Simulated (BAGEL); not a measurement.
**CBrCl3 (bromotrichloromethane) at HF/6-31G(d) (density fitting with cc-pvqz-jkfit, spherical functions)**

What is the energy change on altering one bond length of CBrCl3 (bromotrichloromethane) at HF/6-31G* (density fitting with cc-pvqz-jkfit, spherical functions)? 

Program for the calculation: BAGEL 1.2.2.

2 further runs of the same task are left out: 1 that didn't finish, 1 set aside as unsound or not needed.

## (1) Starting point

CBrCl3: 5 atoms, total charge 0, spin state singlet. As SMILES, `ClC(Cl)(Cl)Br`. The shape is that of a PBE0-D4/def2-TZVP optimisation.

Bond lengths: Cl1–C2 1.759 Å, C2–Cl3 1.759 Å, C2–Cl4 1.759 Å, C2–Br5 1.945 Å. Angles: Cl1–C2–Cl3 109.7°, Cl1–C2–Cl4 109.7°, Cl1–C2–Br5 109.3°, Cl3–C2–Cl4 109.7°, Cl3–C2–Br5 109.3°, Cl4–C2–Br5 109.3°.

## (2) A single-point energy at HF/6-31G(d) (density fitting with cc-pvqz-jkfit, spherical functions)

hf.json reads:

```json
{ "bagel": [

{
  "title": "molecule",
  "basis": "6-31gs.json",
  "df_basis": "cc-pvqz-jkfit",
  "angstrom": true,
  "geometry": [
    { "atom": "Cl", "xyz": [       0.187020,      -0.494770,       1.692190 ] },
    { "atom": "C", "xyz": [      -0.024570,      -0.031530,       0.008500 ] },
    { "atom": "Cl", "xyz": [      -1.695240,       0.443310,      -0.269970 ] },
    { "atom": "Cl", "xyz": [       0.388290,      -1.386010,      -1.035110 ] },
    { "atom": "Br", "xyz": [       1.144500,       1.469020,      -0.395610 ] }
  ]
},

{
  "title": "hf"
},

{
  "title": "print",
  "file": "orbitals.molden",
  "orbitals": true
}

]}
```

The basis set 6-31G* is read from a file made from the Basis Set Exchange's data (not shown).

Started as:

```sh
$ BAGEL_NUM_THREADS=1 BAGEL hf.json > hf.out
```

Log:

```text
* using 1 threads per process

  ===============================================================
  ===============================================================

  *** Geometry ***

  { "atom" : "Cl", "xyz" : [      0.353417,     -0.934980,      3.197776 ] },
  { "atom" : "C", "xyz" : [     -0.046431,     -0.059583,      0.016063 ] },
  { "atom" : "Cl", "xyz" : [     -3.203539,      0.837734,     -0.510169 ] },
  { "atom" : "Cl", "xyz" : [      0.733762,     -2.619179,     -1.956074 ] },
  { "atom" : "Br", "xyz" : [      2.162792,      2.776045,     -0.747595 ] },

  Number of auxiliary basis functions:      768

  Since a DF basis is specified, we compute 2- and 3-index integrals:
    o Being stored without compression. Storage requirement is 0.061 GB

  Number of basis functions:      100
  Number of electrons      :       92

    * METHOD: MOLECULE                             0.82

  *** RHF ***

  === Nuclear Repulsion ===
   621.2869001058

      * DIIS with orbital gradients will be used.

  === RHF iteration (6-31gs.json) ===
      0      -3988.20104061          0.01332721           0.36
      1      -3988.25348319          0.01176039           0.32
      2      -3988.35461350          0.00108538           0.30
      3      -3988.35690728          0.00021140           0.32
      4      -3988.35700153          0.00007153           0.34
      5      -3988.35700942          0.00001941           0.34
      6      -3988.35700999          0.00000412           0.34
      7      -3988.35701001          0.00000086           0.35
      8      -3988.35701002          0.00000034           0.34
      9      -3988.35701002          0.00000013           0.35
     10      -3988.35701002          0.00000004           0.34
     11      -3988.35701002          0.00000001           0.33
    * SCF iteration converged.

    * Permanent dipole moment:
           (   -0.036888,    -0.047363,     0.012743) a.u.

    * METHOD: HF                                   4.53

    * METHOD: PRINT                                0.02

  ===============================================================
```

Wall time 5.7 s (1 thread of Arm Neoverse V1, shared host); peak memory 0.25 GiB.

## (3) The distorted shape

hf.json reads:

```json
{ "bagel" : [

{
  "title" : "molecule",
  "basis" : "6-31gs.json",
  "df_basis" : "cc-pvqz-jkfit",
  "angstrom" : true,
  "geometry" : [
    { "atom" : "Cl", "xyz" : [    0.688194,   -0.637214,    1.775727 ] },
    { "atom" : "C", "xyz" : [    0.476604,   -0.173974,    0.092037 ] },
    { "atom" : "Cl", "xyz" : [   -1.695240,    0.443310,   -0.269970 ] },
    { "atom" : "Cl", "xyz" : [    0.889464,   -1.528454,   -0.951573 ] },
    { "atom" : "Br", "xyz" : [    1.645674,    1.326576,   -0.312073 ] }
  ]
},
{
  "title" : "hf"
},
{
  "title" : "print",
  "file" : "orbitals.molden",
  "orbitals" : true
}

]}
```

The basis set 6-31G* is read from a file made from the Basis Set Exchange's data (not shown).

Started as:

```sh
$ BAGEL_NUM_THREADS=1 BAGEL hf.json > hf.out
```

Log:

```text
* using 1 threads per process

  ===============================================================
  ===============================================================

  *** Geometry ***

  { "atom" : "Cl", "xyz" : [      1.300498,     -1.204160,      3.355638 ] },
  { "atom" : "C", "xyz" : [      0.900651,     -0.328763,      0.173925 ] },
  { "atom" : "Cl", "xyz" : [     -3.203539,      0.837734,     -0.510169 ] },
  { "atom" : "Cl", "xyz" : [      1.680843,     -2.888359,     -1.798212 ] },
  { "atom" : "Br", "xyz" : [      3.109873,      2.506865,     -0.589733 ] },

  Number of auxiliary basis functions:      768

  Since a DF basis is specified, we compute 2- and 3-index integrals:
    o Being stored without compression. Storage requirement is 0.061 GB

  Number of basis functions:      100
  Number of electrons      :       92

    * METHOD: MOLECULE                             0.82

  *** RHF ***

  === Nuclear Repulsion ===
   586.8628087258

      * DIIS with orbital gradients will be used.

  === RHF iteration (6-31gs.json) ===
      0      -3988.09195509          0.01458721           0.33
      1      -3988.11268104          0.01544353           0.34
      2      -3988.29877818          0.00110256           0.34
      3      -3988.30168842          0.00027182           0.33
      4      -3988.30191900          0.00010805           0.32
      5      -3988.30194695          0.00003134           0.34
      6      -3988.30194953          0.00000800           0.34
      7      -3988.30194973          0.00000306           0.33
      8      -3988.30194976          0.00000140           0.33
      9      -3988.30194977          0.00000066           0.34
     10      -3988.30194977          0.00000021           0.34
     11      -3988.30194977          0.00000007           0.35
     12      -3988.30194977          0.00000003           0.34
     13      -3988.30194977          0.00000001           0.34
     14      -3988.30194977          0.00000001           0.32
    * SCF iteration converged.

    * Permanent dipole moment:
           (   -0.919444,     0.157564,    -0.119355) a.u.

    * METHOD: HF                                   5.55

    * METHOD: PRINT                                0.02

  ===============================================================
```

Wall time 6.6 s (1 thread of Arm Neoverse V1, shared host); peak memory 0.25 GiB.

## (4) Outcome

At HF/6-31G* (density fitting with cc-pvqz-jkfit, spherical functions):

```
                                                          quantity           value
                                         first shape: total energy  -3988.35701 Eh
                                        first shape: dipole moment          0.16 D
                                          first shape: HOMO energy       -11.84 eV
                                          first shape: LUMO energy         1.92 eV
                                        first shape: HOMO–LUMO gap        13.76 eV
                                     distorted shape: total energy  -3988.30195 Eh
                                    distorted shape: dipole moment          2.39 D
                                      distorted shape: HOMO energy       -11.83 eV
                                      distorted shape: LUMO energy        -0.55 eV
                                    distorted shape: HOMO–LUMO gap        11.28 eV
energy change with the C2–Cl3 bond stretched from 1.759 to 2.287 Å        1.498 eV
```

**Reading.** With the C2–Cl3 bond stretched from 1.759 to 2.287 Å the energy rises by 1.50 eV (145 kJ/mol). The first shape isn't relaxed at this level, so the change isn't measured from a minimum.
